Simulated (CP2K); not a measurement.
# MoO3 (molybdenum trioxide) at PBE0/TZV2P-MOLOPT-PBE0-GTH (core potential)

What is the energy change on altering one bond length of MoO3 (molybdenum trioxide) at PBE0/TZV2P-MOLOPT-PBE0-GTH (core potential)? 

Program for the calculation: CP2K 2026.2.

2 further runs of the same task are left out: 2 set aside as unsound or not needed.

## Step 1: Starting point

MoO3 has 4 atoms, charge 0, and is taken as a singlet. SMILES: `[O]=[Mo](=[O])=[O]`. The shape is that of a PBE0-D4/def2-TZVP optimisation.

Bond lengths: O1–Mo2 1.692 Å, Mo2–O3 1.692 Å, Mo2–O4 1.692 Å. Angles: O1–Mo2–O3 110.3°, O1–Mo2–O4 110.3°, O3–Mo2–O4 110.3°.

## Step 2: A single-point energy at PBE0/TZV2P-MOLOPT-PBE0-GTH (core potential)

Input file gas.inp:

```
&FORCE_EVAL
  METHOD QS
  &DFT
    BASIS_SET_FILE_NAME BASIS_MOLOPT_UZH
    BASIS_SET_FILE_NAME BASIS_ADMM_UZH
    POTENTIAL_FILE_NAME POTENTIAL_UZH
    &QS
      METHOD GPW
      EPS_DEFAULT 1.0E-10
    &END
    &MGRID
      CUTOFF 400
      REL_CUTOFF 50
      NGRIDS 4
    &END
    &POISSON
      PERIODIC NONE
      POISSON_SOLVER MULTIPOLE
    &END
    # SCF settings
    &SCF
      SCF_GUESS ATOMIC
      EPS_SCF 1.0E-06
      MAX_SCF 100
      ADDED_MOS 5
      &DIAGONALIZATION
        ALGORITHM STANDARD
      &END
      &MIXING
        METHOD DIRECT_P_MIXING
        ALPHA 0.4
      &END
    &END
    # exchange and correlation
    &XC
      &XC_FUNCTIONAL
        &PBE
          SCALE_X 0.75
          SCALE_C 1.0
        &END
      &END
      # exact exchange
      &HF
        FRACTION 0.25
        &SCREENING
          EPS_SCHWARZ 1.0E-09
        &END
        &MEMORY
          MAX_MEMORY 1050
        &END
      &END
    &END
    &AUXILIARY_DENSITY_MATRIX_METHOD
      ADMM_TYPE ADMMS
      EXCH_CORRECTION_FUNC PBEX
    &END
    &PRINT
      &MOMENTS
        PERIODIC F
        REFERENCE COM
        MAX_MOMENT 1
      &END
      &MO ON
        ENERGIES T
        OCCUPATION_NUMBERS T
        NDIGITS 6
        &EACH
          QS_SCF 0
        &END
        ADD_LAST NUMERIC
      &END
      &HIRSHFELD OFF
      &END
    &END
  &END
  # atoms, cell and kinds
  &SUBSYS
    &CELL
      ABC 9.5 8.6 9.4
      PERIODIC NONE
    &END
    &COORD
      UNIT bohr
      O     -1.8292549    -0.2830810     2.3857792
      Mo    -0.2609712    -0.6358928    -0.3785121
      O      2.8478173    -1.1481976     0.1678077
      O     -0.6523335     1.9532209    -2.2136252
    &END
    &TOPOLOGY
      &CENTER_COORDINATES
      &END
    &END
    &KIND O
      BASIS_SET ORB TZV2P-MOLOPT-PBE0-GTH-q6
      BASIS_SET AUX_FIT admm-tzp-q6
      POTENTIAL GTH-PBE0-q6
    &END
    &KIND Mo
      BASIS_SET ORB TZV2P-MOLOPT-PBE0-GTH-q14
      BASIS_SET AUX_FIT admm-tzp-q14
      POTENTIAL GTH-PBE0-q14
    &END
  &END
&END

&GLOBAL
  PROJECT gas
  RUN_TYPE ENERGY
  PRINT_LEVEL MEDIUM
&END
```

The run is started by

```bash
$ OMP_NUM_THREADS=1 cp2k.psmp gas.inp > gas.out
```

The program printed (excerpt; [...] marks lines left out):

```text
CP2K| version string:                                       CP2K version 2026.2
[...]
 GLOBAL| Method name                                                        CP2K
[...]
 GLOBAL| Run type                                                         ENERGY
[...]
 DFT| Spin restricted Kohn-Sham (RKS) calculation                            RKS
 DFT| Multiplicity                                                             1
[...]
 DFT| Charge                                                                   0
[...]
 FUNCTIONAL| PBE:
 QS| Method:                                                                 GPW
[...]
 QS| Density cutoff [a.u.]:                                                200.0
[...]
 QS| Relative density cutoff [a.u.]:                                        25.0
[...]
                             - Atoms:                                          4
[...]
                             - Spherical basis functions:                    129
[...]
 Number of electrons:                                                         32
[...]
     1 P_Mix/Diag. 0.40E+00    2.9     2.35995280      -111.7374616616 -1.12E+02
[...]
    19 DIIS/Diag.  0.93E-06    1.8     0.00000097      -115.7905791742 -6.84E-12
  *** SCF run converged in    19 steps ***
[...]
  Overlap energy of the core charge distribution:               0.00000000923437
  Self energy of the core charge distribution:               -251.88131236955235
  Core Hamiltonian energy:                                     64.04321915841092
  Hartree energy:                                              90.12463377667990
  Exchange-correlation energy:                                -13.93259503647460
  Hartree-Fock Exchange energy:                                -4.14452471249175
  Total energy:                                              -115.79057917419351
[...]
                     Mulliken Population Analysis
 #  Atom  Element  Kind  Atomic population                           Net charge
       1     O        1          6.508013                             -0.508013
       2     Mo       2         12.475089                              1.524911
       3     O        1          6.507648                             -0.507648
       4     O        1          6.509250                             -0.509250
 # Total charge                             32.000000                  0.000000
[...]
  Dipole moment [Debye]
    X= -0.1857639E+01 Y= -0.3938028E+01 Z= -0.2393414E+01  Total=      4.9686336
 ENERGY| Total FORCE_EVAL ( QS ) energy [hartree]           -115.790579174193510
[...]
```

Run time: 41 s. Hardware: 1 thread of Arm Neoverse V2, shared host; peak memory 0.81 GiB.

## Step 3: The distorted shape, same level

Input file run.inp:

```
&FORCE_EVAL
    METHOD Quickstep
    &DFT
        BASIS_SET_FILE_NAME BASIS_MOLOPT_UZH
        BASIS_SET_FILE_NAME BASIS_ADMM_UZH
        POTENTIAL_FILE_NAME POTENTIAL_UZH
        &QS
            METHOD GPW
            EPS_DEFAULT 1.0E-10
        &END QS
        &MGRID
            CUTOFF 400
            REL_CUTOFF 50
            NGRIDS 4
        &END MGRID
        &POISSON
            PERIODIC NONE
            POISSON_SOLVER MULTIPOLE
        &END POISSON
        &SCF
            SCF_GUESS ATOMIC
            EPS_SCF 1.0E-06
            MAX_SCF 50
            &OT
                MINIMIZER DIIS
                PRECONDITIONER FULL_ALL
            &END OT
            &OUTER_SCF
                EPS_SCF 1.0E-06
                MAX_SCF 8
            &END OUTER_SCF
        &END SCF
        &XC
            &XC_FUNCTIONAL
                &PBE
                    SCALE_X 0.75
                    SCALE_C 1.0
                &END PBE
            &END XC_FUNCTIONAL
            &HF
                FRACTION 0.25
                &SCREENING
                    EPS_SCHWARZ 1.0E-09
                &END SCREENING
                &MEMORY
                    MAX_MEMORY 1050
                &END MEMORY
            &END HF
        &END XC
        &AUXILIARY_DENSITY_MATRIX_METHOD
            ADMM_TYPE ADMMS
            EXCH_CORRECTION_FUNC PBEX
        &END AUXILIARY_DENSITY_MATRIX_METHOD
        &PRINT
            &MOMENTS
                PERIODIC F
                REFERENCE COM
                MAX_MOMENT 1
            &END MOMENTS
            &MO_CUBES
                NLUMO 3
                NHOMO -1
                WRITE_CUBE F
            &END MO_CUBES
            &HIRSHFELD OFF
            &END HIRSHFELD
        &END PRINT
    &END DFT
    &SUBSYS
        &CELL
            ABC 10.8 8.9 9.4
            PERIODIC NONE
        &END CELL
        &COORD
            O     -2.284080     0.067080     1.031220
            Mo    -1.454180    -0.119620    -0.431580
            O      1.507000    -0.607600     0.088800
            O     -1.661280     1.250480    -1.402680
        &END COORD
        &TOPOLOGY
            &CENTER_COORDINATES
            &END CENTER_COORDINATES
        &END TOPOLOGY
        &KIND O
            BASIS_SET ORB TZV2P-MOLOPT-PBE0-GTH-q6
            BASIS_SET AUX_FIT admm-tzp-q6
            POTENTIAL GTH-PBE0-q6
        &END KIND
        &KIND Mo
            BASIS_SET ORB TZV2P-MOLOPT-PBE0-GTH-q14
            BASIS_SET AUX_FIT admm-tzp-q14
            POTENTIAL GTH-PBE0-q14
        &END KIND
    &END SUBSYS
&END FORCE_EVAL

&GLOBAL
    PROJECT_NAME run
    RUN_TYPE ENERGY
    PRINT_LEVEL MEDIUM
&END GLOBAL
```

The run is started by

```bash
$ OMP_NUM_THREADS=1 cp2k.psmp run.inp > run.out
```

The program printed (excerpt; [...] marks lines left out):

```text
CP2K| version string:                                       CP2K version 2026.2
[...]
 GLOBAL| Method name                                                        CP2K
[...]
 GLOBAL| Run type                                                         ENERGY
[...]
 DFT| Spin restricted Kohn-Sham (RKS) calculation                            RKS
 DFT| Multiplicity                                                             1
[...]
 DFT| Charge                                                                   0
[...]
 FUNCTIONAL| PBE:
 QS| Method:                                                                 GPW
[...]
 QS| Density cutoff [a.u.]:                                                200.0
[...]
 QS| Relative density cutoff [a.u.]:                                        25.0
[...]
                             - Atoms:                                          4
[...]
                             - Spherical basis functions:                    129
[...]
 Number of electrons:                                                         32
[...]
     1 OT DIIS     0.15E+00    3.0     0.20219972      -110.7271299908 -1.11E+02
[...]
    22 OT DIIS     0.15E+00    2.0     0.00000094      -115.5224459533 -1.58E-09
  *** SCF run converged in    22 steps ***
[...]
  Overlap energy of the core charge distribution:               0.00000000615922
  Self energy of the core charge distribution:               -251.88131236955235
  Core Hamiltonian energy:                                     63.31056391105039
  Hartree energy:                                              90.80759892240422
  Exchange-correlation energy:                                -13.70634117772359
  Hartree-Fock Exchange energy:                                -4.05295524561061
  Total energy:                                              -115.52244595327272
[...]
  Dipole moment [Debye]
    X= -0.3880924E+01 Y= -0.2722023E+01 Z= -0.2328216E+01  Total=      5.2812467
[...]
 WARNING : did not converge in ot_eigensolver
 number of iterations          299  exceeded maximum
 current gradient / target gradient   3.8500012807978379E-005  /    1.0000000000000001E-005
[...]
 HOMO - LUMO gap [eV] :    1.585363
 ENERGY| Total FORCE_EVAL ( QS ) energy [hartree]           -115.522445953272722
[...]
```

Run time: 2.5 min. Hardware: 1 thread of Arm Neoverse V2, shared host; peak memory 0.88 GiB.

## Step 4: Outcome

Level: PBE0/TZV2P-MOLOPT-PBE0-GTH (core potential).

| quantity | value |
| --- | --- |
| first shape: total energy | -115.79058 Eh |
| first shape: dipole moment | 4.97 D |
| first shape: HOMO energy | -9.02 eV |
| first shape: LUMO energy | -4.59 eV |
| first shape: HOMO–LUMO gap | 4.43 eV |
| distorted shape: total energy | -115.52245 Eh |
| distorted shape: dipole moment | 5.28 D |
| distorted shape: HOMO energy | -7.23 eV |
| distorted shape: LUMO energy | -5.65 eV |
| distorted shape: HOMO–LUMO gap | 1.59 eV |
| energy change with the Mo2–O3 bond stretched from 1.692 to 3.046 Å | 7.296 eV |

In words: With the Mo2–O3 bond stretched from 1.692 to 3.046 Å the energy rises by 7.30 eV (704 kJ/mol). A restricted reference can't describe the breaking bond well at this length.
